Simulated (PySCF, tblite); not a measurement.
# C₆H₁₃ClSi₂: changes of charge, part 2 of 3

tblite 0.8.0 and PySCF 2.14.0. Atoms count from 0. The steps go on from the part before.

### 9 Single point (C6H13ClSi2+ (doublet), C[SiH2][C]=[C+][Si@H](Cl)C(C)C): PBE0-D3(BJ)/ma-def2-SVP

Geometry: GFN2-xTB.

The job: settings as JSON, then the geometry in Å.

```
{"job": {"kind": "sp", "xc": "PBE0", "basis": "ma-def2-SVP", "d3": "d3bj", "grid": 2}, "charge": 1, "multiplicity": 2}
C      4.337693     0.245494     0.282539
Si     3.003764    -1.019211    -0.215562
C      1.387818    -0.084853    -0.400583
C      0.369089     0.563236    -0.525867
Si    -1.163996     1.561582    -0.728567
Cl    -1.255690     3.211141     0.379135
C     -2.534946     0.250877     0.105607
C     -2.608110    -0.975664    -0.750082
C     -2.153509     0.001703     1.532028
H      4.086106     0.722175     1.225746
H      5.298867    -0.246604     0.395931
H      4.437428     1.015716    -0.476959
H      2.738544    -1.953786     0.884534
H      3.262351    -1.619801    -1.522347
H     -1.623040     1.699296    -2.104296
H     -3.440992     0.853286     0.028221
H     -2.824853    -0.745181    -1.789675
H     -3.426241    -1.604315    -0.387022
H     -1.695631    -1.564241    -0.691328
H     -1.246722    -0.593513     1.610482
H     -2.958016    -0.562005     2.013352
H     -2.031555     0.922210     2.096590
```

Standard output:

```text
final grid: 172688 points
cycle   1  E = -1273.9216235574  dE =  2.173e-01  |g| = 5.707e-01  |ddm| = 6.334e+00
cycle   2  E = -1272.8784436762  dE =  1.043e+00  |g| = 1.335e+00  |ddm| = 7.752e+00
cycle   3  E = -1274.1484687224  dE = -1.270e+00  |g| = 2.207e-01  |ddm| = 4.650e+00
cycle   4  E = -1274.1618379418  dE = -1.337e-02  |g| = 1.774e-01  |ddm| = 7.228e-01
cycle   5  E = -1274.1795983799  dE = -1.776e-02  |g| = 4.041e-02  |ddm| = 2.704e-01
cycle   6  E = -1274.1806773249  dE = -1.079e-03  |g| = 2.055e-02  |ddm| = 4.033e-01
cycle   7  E = -1274.1809868904  dE = -3.096e-04  |g| = 4.269e-03  |ddm| = 7.949e-02
cycle   8  E = -1274.1810157462  dE = -2.886e-05  |g| = 3.652e-03  |ddm| = 2.868e-02
cycle   9  E = -1274.1810316173  dE = -1.587e-05  |g| = 1.291e-03  |ddm| = 2.312e-02
cycle  10  E = -1274.1810372018  dE = -5.585e-06  |g| = 5.461e-04  |ddm| = 1.288e-02
cycle  11  E = -1274.1810384471  dE = -1.245e-06  |g| = 2.853e-04  |ddm| = 6.591e-03
cycle  12  E = -1274.1810387829  dE = -3.357e-07  |g| = 1.508e-04  |ddm| = 3.089e-03
cycle  13  E = -1274.1810388609  dE = -7.803e-08  |g| = 1.249e-04  |ddm| = 1.664e-03
cycle  14  E = -1274.1810388805  dE = -1.959e-08  |g| = 3.918e-05  |ddm| = 6.093e-04
cycle  15  E = -1274.1810388825  dE = -2.031e-09  |g| = 1.950e-05  |ddm| = 3.127e-04
converged SCF energy = -1274.1810388825
```

It took 72 s on 1 thread of Arm Neoverse V2, shared host; peak memory 0.81 GiB.

### 10 Single point (C₆H₁₃ClSi₂): PBE0-D3(BJ)/ma-def2-SVP in tetrahydrofuran

Geometry: GFN2-xTB.

The job: settings as JSON, then the geometry in Å.

```
{"job": {"kind": "sp", "xc": "PBE0", "basis": "ma-def2-SVP", "d3": "d3bj", "grid": 2, "solvent": "tetrahydrofuran"}, "charge": 0, "multiplicity": 1}
C      4.370031     0.297635     0.316657
Si     3.109534    -0.995444    -0.264471
C      1.478825    -0.131286    -0.456731
C      0.431533     0.465039    -0.578228
Si    -1.171316     1.379109    -0.712306
Cl    -0.992544     3.135074     0.294417
C     -2.557538     0.322389     0.078658
C     -2.763879    -0.973549    -0.702644
C     -2.267970     0.006384     1.546280
H      4.088598     0.717952     1.278405
H      5.360649    -0.136308     0.422271
H      4.442032     1.118772    -0.391619
H      2.946134    -2.063067     0.730592
H      3.488924    -1.548994    -1.570296
H     -1.455521     1.685850    -2.115728
H     -3.496036     0.888212     0.038095
H     -3.017786    -0.766232    -1.739634
H     -3.570113    -1.560424    -0.264377
H     -1.856391    -1.573847    -0.687963
H     -1.355647    -0.580923     1.634560
H     -3.086087    -0.566592     1.981744
H     -2.146251     0.919020     2.125895
```

Standard output:

```text
final grid: 172688 points
cycle   1  E = -1274.5236313910  dE = -3.068e-04  |g| = 1.269e-02  |ddm| = 5.658e-01
cycle   2  E = -1274.5236267709  dE =  4.620e-06  |g| = 1.410e-02  |ddm| = 1.330e-01
cycle   3  E = -1274.5236803219  dE = -5.355e-05  |g| = 4.005e-03  |ddm| = 6.337e-02
cycle   4  E = -1274.5236841460  dE = -3.824e-06  |g| = 1.201e-03  |ddm| = 1.164e-02
cycle   5  E = -1274.5236845265  dE = -3.805e-07  |g| = 3.051e-04  |ddm| = 3.349e-03
cycle   6  E = -1274.5236845509  dE = -2.445e-08  |g| = 9.343e-05  |ddm| = 1.605e-03
cycle   7  E = -1274.5236845533  dE = -2.350e-09  |g| = 1.540e-05  |ddm| = 3.578e-04
converged SCF energy = -1274.5236845533
```

Run time: 22 s. Hardware: 1 thread of Arm Neoverse V2, shared host; peak memory 1.1 GiB.

### 11 Single point (C6H13ClSi2+ (doublet), C[SiH2][C]=[C+][Si@H](Cl)C(C)C): PBE0-D3(BJ)/ma-def2-SVP in tetrahydrofuran

Geometry: GFN2-xTB.

The job: settings as JSON, then the geometry in Å.

```
{"job": {"kind": "sp", "xc": "PBE0", "basis": "ma-def2-SVP", "d3": "d3bj", "grid": 2, "solvent": "tetrahydrofuran"}, "charge": 1, "multiplicity": 2}
C      4.337693     0.245494     0.282539
Si     3.003764    -1.019211    -0.215562
C      1.387818    -0.084853    -0.400583
C      0.369089     0.563236    -0.525867
Si    -1.163996     1.561582    -0.728567
Cl    -1.255690     3.211141     0.379135
C     -2.534946     0.250877     0.105607
C     -2.608110    -0.975664    -0.750082
C     -2.153509     0.001703     1.532028
H      4.086106     0.722175     1.225746
H      5.298867    -0.246604     0.395931
H      4.437428     1.015716    -0.476959
H      2.738544    -1.953786     0.884534
H      3.262351    -1.619801    -1.522347
H     -1.623040     1.699296    -2.104296
H     -3.440992     0.853286     0.028221
H     -2.824853    -0.745181    -1.789675
H     -3.426241    -1.604315    -0.387022
H     -1.695631    -1.564241    -0.691328
H     -1.246722    -0.593513     1.610482
H     -2.958016    -0.562005     2.013352
H     -2.031555     0.922210     2.096590
```

Standard output:

```text
final grid: 172688 points
cycle   1  E = -1274.2448363289  dE = -7.857e-04  |g| = 3.237e-02  |ddm| = 5.646e-01
cycle   2  E = -1274.2434338133  dE =  1.403e-03  |g| = 5.944e-02  |ddm| = 5.843e-01
cycle   3  E = -1274.2454624677  dE = -2.029e-03  |g| = 8.928e-03  |ddm| = 3.034e-01
cycle   4  E = -1274.2455101351  dE = -4.767e-05  |g| = 3.099e-03  |ddm| = 5.319e-02
cycle   5  E = -1274.2455218941  dE = -1.176e-05  |g| = 1.373e-03  |ddm| = 1.659e-02
cycle   6  E = -1274.2455270259  dE = -5.132e-06  |g| = 8.860e-04  |ddm| = 1.576e-02
cycle   7  E = -1274.2455282405  dE = -1.215e-06  |g| = 1.877e-04  |ddm| = 8.110e-03
cycle   8  E = -1274.2455283501  dE = -1.096e-07  |g| = 1.204e-04  |ddm| = 2.134e-03
cycle   9  E = -1274.2455283787  dE = -2.854e-08  |g| = 5.373e-05  |ddm| = 1.029e-03
cycle  10  E = -1274.2455283891  dE = -1.038e-08  |g| = 2.883e-05  |ddm| = 5.626e-04
cycle  11  E = -1274.2455283914  dE = -2.380e-09  |g| = 1.755e-05  |ddm| = 3.847e-04
converged SCF energy = -1274.2455283914
```

Wall time 48 s (1 thread of Arm Neoverse V2, shared host); peak memory 1.1 GiB.

### 12 Single point (C6H13ClSi2− (doublet)): PBE0-D3(BJ)/ma-def2-SVP

Geometry: GFN2-xTB, that of another charge or spin state.

The job: settings as JSON, then the geometry in Å.

```
{"job": {"kind": "sp", "xc": "PBE0", "basis": "ma-def2-SVP", "d3": "d3bj", "grid": 2}, "charge": -1, "multiplicity": 2}
C      4.370031     0.297635     0.316657
Si     3.109534    -0.995444    -0.264471
C      1.478825    -0.131286    -0.456731
C      0.431533     0.465039    -0.578228
Si    -1.171316     1.379109    -0.712306
Cl    -0.992544     3.135074     0.294417
C     -2.557538     0.322389     0.078658
C     -2.763879    -0.973549    -0.702644
C     -2.267970     0.006384     1.546280
H      4.088598     0.717952     1.278405
H      5.360649    -0.136308     0.422271
H      4.442032     1.118772    -0.391619
H      2.946134    -2.063067     0.730592
H      3.488924    -1.548994    -1.570296
H     -1.455521     1.685850    -2.115728
H     -3.496036     0.888212     0.038095
H     -3.017786    -0.766232    -1.739634
H     -3.570113    -1.560424    -0.264377
H     -1.856391    -1.573847    -0.687963
H     -1.355647    -0.580923     1.634560
H     -3.086087    -0.566592     1.981744
H     -2.146251     0.919020     2.125895
```

Standard output:

```text
final grid: 172688 points
cycle   1  E = -1274.4123009351  dE =  6.011e-02  |g| = 3.315e-01  |ddm| = 1.112e+03
cycle   2  E = -1274.2473970241  dE =  1.649e-01  |g| = 5.812e-01  |ddm| = 1.109e+03
cycle   3  E = -1274.5005751477  dE = -2.532e-01  |g| = 6.025e-02  |ddm| = 3.072e+02
cycle   4  E = -1274.5030217041  dE = -2.447e-03  |g| = 3.463e-02  |ddm| = 1.367e+02
cycle   5  E = -1274.5035068698  dE = -4.852e-04  |g| = 1.716e-02  |ddm| = 3.934e+00
cycle   6  E = -1274.5036864937  dE = -1.796e-04  |g| = 4.391e-03  |ddm| = 5.059e+00
cycle   7  E = -1274.5037061712  dE = -1.968e-05  |g| = 2.367e-03  |ddm| = 1.623e+00
cycle   8  E = -1274.5037145869  dE = -8.416e-06  |g| = 1.293e-03  |ddm| = 1.750e+00
cycle   9  E = -1274.5037185712  dE = -3.984e-06  |g| = 7.528e-04  |ddm| = 1.471e+00
cycle  10  E = -1274.5037204644  dE = -1.893e-06  |g| = 3.865e-04  |ddm| = 9.716e-01
cycle  11  E = -1274.5037213567  dE = -8.923e-07  |g| = 1.845e-04  |ddm| = 8.810e-01
cycle  12  E = -1274.5037218604  dE = -5.037e-07  |g| = 7.171e-05  |ddm| = 1.231e+00
cycle  13  E = -1274.5037219484  dE = -8.805e-08  |g| = 4.910e-05  |ddm| = 7.297e-01
cycle  14  E = -1274.5037220345  dE = -8.610e-08  |g| = 2.625e-05  |ddm| = 1.180e+00
cycle  15  E = -1274.5037220564  dE = -2.191e-08  |g| = 1.683e-05  |ddm| = 7.848e-01
cycle  16  E = -1274.5037220601  dE = -3.724e-09  |g| = 8.396e-06  |ddm| = 3.654e-01
converged SCF energy = -1274.5037220601
```

It took 64 s on 1 thread of Arm Neoverse V2, shared host; peak memory 0.8 GiB.

### 13 Geometry optimisation with GFN2-xTB

This step treats C₆H₁₃ClSi₂− (doublet), labelled `C[SiH2]/[C]=[C-]/[Si@H](Cl)C(C)C` (the label fixes atoms and charge, not where charge and spin sit).

The job: settings as JSON, then the geometry in Å.

```
{"job": {"kind": "relax", "xc": "GFN2-xTB", "basis": "xTB"}, "charge": -1, "multiplicity": 2}
C      4.386300     0.291500     0.311400
Si     3.098800    -0.986800    -0.287500
C      1.496300    -0.138900    -0.453500
C      0.429000     0.479700    -0.598800
Si    -1.174500     1.375300    -0.701000
Cl    -1.003500     3.133300     0.285600
C     -2.557100     0.328200     0.067700
C     -2.752400    -0.964500    -0.697600
C     -2.259000    -0.000500     1.545100
H      4.079200     0.715300     1.283700
H      5.353700    -0.140300     0.415400
H      4.433600     1.112100    -0.391700
H      2.935000    -2.060700     0.747200
H      3.496300    -1.550900    -1.579200
H     -1.463000     1.702800    -2.115200
H     -3.502400     0.890100     0.059100
H     -3.016600    -0.760100    -1.736600
H     -3.573600    -1.571800    -0.267900
H     -1.858500    -1.568000    -0.679600
H     -1.346300    -0.578100     1.643400
H     -3.093600    -0.554100     1.986900
H     -2.149200     0.923900     2.125100
```

Standard output:

```text
step      E/eV     max force
  0    -751.17171    3.099
  1    -751.30983    3.198
  2    -751.41679    0.566
  3    -751.44032    0.474
  4    -751.46957    0.547
  5    -751.50186    0.627
  6    -751.53553    0.478
  7    -751.55882    0.507
  8    -751.57763    0.424
  9    -751.59608    0.404
 10    -751.60994    0.373
 11    -751.61726    0.247
 12    -751.62347    0.242
 13    -751.62845    0.225
 14    -751.63368    0.258
 15    -751.63889    0.203
 16    -751.64354    0.182
 17    -751.64786    0.172
 18    -751.65246    0.246
 19    -751.65701    0.252
 20    -751.66072    0.182
 21    -751.66373    0.129
 22    -751.66621    0.129
 23    -751.66846    0.150
 24    -751.67087    0.160
 25    -751.67303    0.112
 26    -751.67471    0.095
 27    -751.67595    0.136
 28    -751.67728    0.163
 29    -751.67878    0.139
 30    -751.68028    0.080
 31    -751.68103    0.065
 32    -751.68182    0.075
 33    -751.68249    0.080
 34    -751.68315    0.069
 35    -751.68367    0.051
 36    -751.68412    0.046
 37    -751.68457    0.051
 38    -751.68500    0.049
 39    -751.68537    0.044
 40    -751.68572    0.049
 41    -751.68613    0.056
 42    -751.68664    0.062
 43    -751.68717    0.052
 44    -751.68758    0.049
 45    -751.68790    0.046
 46    -751.68821    0.057
 47    -751.68863    0.069
 48    -751.68920    0.085
 49    -751.68993    0.094
 50    -751.69068    0.067
 51    -751.69138    0.069
 52    -751.69195    0.072
 53    -751.69258    0.064
 54    -751.69335    0.064
 55    -751.69425    0.076
 56    -751.69510    0.082
 57    -751.69584    0.073
 58    -751.69649    0.055
 59    -751.69712    0.052
 60    -751.69767    0.062
 61    -751.69810    0.059
 62    -751.69847    0.051
 63    -751.69891    0.058
 64    -751.69952    0.075
 65    -751.70036    0.077
 66    -751.70129    0.059
 67    -751.70208    0.060
 68    -751.70265    0.056
 69    -751.70316    0.052
 70    -751.70370    0.054
 71    -751.70433    0.086
 72    -751.70513    0.097
 73    -751.70612    0.085
 74    -751.70723    0.093
 75    -751.70842    0.074
 76    -751.70962    0.085
 77    -751.71091    0.104
 78    -751.71210    0.096
 79    -751.71330    0.111
 80    -751.71423    0.075
 81    -751.71516    0.078
 82    -751.71576    0.076
 83    -751.71658    0.076
 84    -751.71761    0.092
 85    -751.71897    0.128
 86    -751.72019    0.110
 87    -751.72116    0.063
 88    -751.72207    0.084
 89    -751.72320    0.077
 90    -751.72453    0.097
 91    -751.72589    0.083
 92    -751.72717    0.089
 93    -751.72831    0.130
 94    -751.72975    0.113
 95    -751.73132    0.079
 96    -751.73263    0.073
 97    -751.73320    0.071
 98    -751.73410    0.065
 99    -751.73484    0.051
100    -751.73552    0.048
101    -751.73593    0.043
102    -751.73619    0.029
103    -751.73633    0.033
104    -751.73645    0.025
105    -751.73656    0.018
106    -751.73662    0.015
107    -751.73670    0.017
108    -751.73677    0.018
109    -751.73688    0.021
110    -751.73701    0.021
111    -751.73716    0.026
112    -751.73732    0.027
113    -751.73748    0.024
114    -751.73764    0.029
115    -751.73779    0.026
116    -751.73793    0.025
117    -751.73806    0.028
118    -751.73822    0.029
119    -751.73839    0.026
120    -751.73854    0.022
121    -751.73863    0.022
122    -751.73871    0.023
123    -751.73880    0.028
124    -751.73892    0.027
125    -751.73908    0.024
126    -751.73919    0.027
127    -751.73932    0.028
128    -751.73948    0.028
129    -751.73964    0.024
130    -751.73975    0.016
131    -751.73982    0.018
132    -751.73988    0.019
133    -751.73997    0.018
134    -751.74006    0.017
135    -751.74013    0.011
136    -751.74017    0.012
137    -751.74022    0.011
138    -751.74025    0.010
```

Hardware: 1 thread of Arm Neoverse V2, shared host.

Along the way: (not every step is listed)

```csv
step,energy from step 0 (eV),largest force (eV/Å)
0,0.0000,3.0989
1,-0.1381,3.1979
2,-0.2451,0.5665
3,-0.2686,0.4737
4,-0.2979,0.5475
5,-0.3302,0.6266
6,-0.3638,0.4785
7,-0.3871,0.5070
8,-0.4059,0.4236
20,-0.4890,0.1825
32,-0.5101,0.0749
44,-0.5159,0.0494
56,-0.5234,0.0821
68,-0.5309,0.0557
80,-0.5425,0.0748
92,-0.5555,0.0888
104,-0.5647,0.0253
116,-0.5662,0.0252
128,-0.5678,0.0280
133,-0.5683,0.0184
134,-0.5684,0.0175
135,-0.5684,0.0114
136,-0.5685,0.0122
137,-0.5685,0.0114
138,-0.5685,0.0099
```

Close pairs (by a distance rule), those that changed most:

```csv
bond,before (Å),after (Å),change (Å)
Si4–Cl5,2.023,2.123,+0.099
C3–Si4,1.839,1.805,-0.035
Si1–H13,1.464,1.492,+0.028
C0–H10,1.064,1.088,+0.024
Si4–C6,1.897,1.920,+0.023
Si4–H14,1.480,1.500,+0.020
C6–C8,1.543,1.523,-0.020
C2–C3,1.242,1.260,+0.018
```

The end geometry stands in the next job.

### 14 Harmonic vibrations with GFN2-xTB

The job: settings as JSON, then the geometry in Å.

```
{"job": {"kind": "ir", "xc": "GFN2-xTB", "basis": "xTB"}, "charge": -1, "multiplicity": 2}
C      4.529874     0.204716    -0.193259
Si     3.015514    -0.907730     0.146826
C      1.519204     0.032604    -0.240012
C      0.414307     0.567081     0.043728
Si    -1.094367     1.433643    -0.436165
Cl    -1.207517     3.144582     0.815030
C     -2.584968     0.305972     0.005093
C     -2.551147    -0.931465    -0.880259
C     -2.589567    -0.099239     1.472939
H      4.673404     0.933024     0.600997
H      5.442788    -0.383363    -0.267402
H      4.416485     0.754657    -1.123191
H      3.357756    -1.538135     1.467059
H      3.081233    -2.071260    -0.785229
H     -1.574759     2.123522    -1.678492
H     -3.524475     0.837782    -0.197644
H     -2.577376    -0.650122    -1.932145
H     -3.396887    -1.595088    -0.680442
H     -1.630609    -1.485449    -0.706244
H     -1.676502    -0.641059     1.714332
H     -3.443815    -0.741077     1.708708
H     -2.640216     0.783944     2.107647
```

Standard output:

```text
mode    cm-1     km/mol
  1      32.8      0.55
  2      34.6      0.22
  3      45.3      0.88
  4      72.7      0.04
  5      87.3      0.21
  6      91.8      0.50
  7     110.7      1.97
  8     155.1      9.51
  9     227.8      5.23
 10     234.1      6.31
 11     239.9      4.20
 12     259.0      4.33
 13     270.0      1.38
 14     296.4      4.31
 15     339.1     13.83
 16     387.9    109.69
 17     424.6     49.24
 18     463.5    112.45
 19     550.2     44.91
 20     557.4     48.84
 21     623.9    121.36
 22     680.6    480.10
 23     696.3     31.54
 24     740.8     88.11
 25     749.3    241.77
 26     815.3     56.53
 27     840.0     84.45
 28     885.9    349.36
 29     947.0      2.79
 30     956.6     19.01
 31     983.0    383.94
 32    1000.7      1.69
 33    1045.9     34.19
 34    1142.3      1.82
 35    1185.7      1.47
 36    1291.3     11.04
 37    1329.9      2.36
 38    1380.2      0.56
 39    1410.3      1.01
 40    1422.9      0.19
 41    1511.6      1.07
 42    1514.5      0.41
 43    1522.2      0.16
 44    1523.3      0.25
 45    1530.1      2.34
 46    1532.1      3.76
 47    1861.3    839.25
 48    1867.3    408.92
 49    1947.3      4.97
 50    1984.9    576.25
 51    2881.9    101.78
 52    2936.3     53.16
 53    2945.5    244.26
 54    3000.1    135.20
 55    3005.3     57.09
 56    3013.9     39.65
 57    3018.9     72.12
 58    3019.8     45.94
 59    3022.8     40.76
 60    3031.7     36.79
ZPE 428.736  H(298)-E 469.646  G(298)-E 320.318 kJ/mol  S 500.85 J/(mol K)
```

The strongest bands and the atoms that carry them (share of the mass-weighted mode):

```csv
cm⁻¹,km/mol,atoms
681,480.1,"H14 34 %, Si4 19 %, C6 13 %, H13 11 %"
749,241.8,"Si1 26 %, C0 19 %, H14 17 %, H11 11 %"
886,349.4,"H13 47 %, H12 38 %"
983,383.9,"C3 33 %, C2 30 %, Si1 17 %, Si4 13 %"
1861,839.2,"H12 84 %, H13 10 %"
1867,408.9,H14 91 %
1985,576.2,"H13 86 %, H12 12 %"
2946,244.3,"H17 78 %, H20 13 %"
```

### 15 Single point (C6H13ClSi2): PBE0-D3(BJ)/ma-def2-SVP

Geometry: GFN2-xTB, that of another charge or spin state.

Settings changed since step 14:

```diff
@@ -1,2 +1,2 @@
-{"job": {"kind": "ir", "xc": "GFN2-xTB", "basis": "xTB"}, "charge": -1, "multiplicity": 2}
+{"job": {"kind": "sp", "xc": "PBE0", "basis": "ma-def2-SVP", "d3": "d3bj", "grid": 2}, "charge": 0, "multiplicity": 1}
 C      4.529874     0.204716    -0.193259
```

Standard output:

```text
coarse grid: 19448 points
cycle   1  E = -1274.2530565034  dE =  5.010e-01  |g| = 5.264e-01  |ddm| = 6.749e+00
cycle   2  E = -1274.2366714493  dE =  1.639e-02  |g| = 5.836e-01  |ddm| = 2.118e+00
cycle   3  E = -1274.3314262844  dE = -9.475e-02  |g| = 4.656e-02  |ddm| = 1.129e+00
cycle   4  E = -1274.3317557132  dE = -3.294e-04  |g| = 3.238e-02  |ddm| = 1.792e-01
cycle   5  E = -1274.3319402062  dE = -1.845e-04  |g| = 1.964e-02  |ddm| = 7.029e-02
cycle   6  E = -1274.3320385815  dE = -9.838e-05  |g| = 3.810e-03  |ddm| = 3.011e-02
cycle   7  E = -1274.3320426610  dE = -4.079e-06  |g| = 6.092e-04  |ddm| = 1.278e-02
final grid: 172688 points
cycle   8  E = -1274.4854077856  dE = -3.595e-05  |g| = 8.187e-03  |ddm| = 1.115e-01
cycle   9  E = -1274.4854010358  dE =  6.750e-06  |g| = 9.609e-03  |ddm| = 2.583e-02
cycle  10  E = -1274.4854260593  dE = -2.502e-05  |g| = 5.657e-04  |ddm| = 1.452e-02
cycle  11  E = -1274.4854261388  dE = -7.957e-08  |g| = 1.813e-04  |ddm| = 1.914e-03
cycle  12  E = -1274.4854261453  dE = -6.420e-09  |g| = 9.923e-05  |ddm| = 6.343e-04
converged SCF energy = -1274.4854261453
```

Wall time 22 s (1 thread of Arm Neoverse V2, shared host); peak memory 0.78 GiB.

(Part 2 of 3 ends here.)
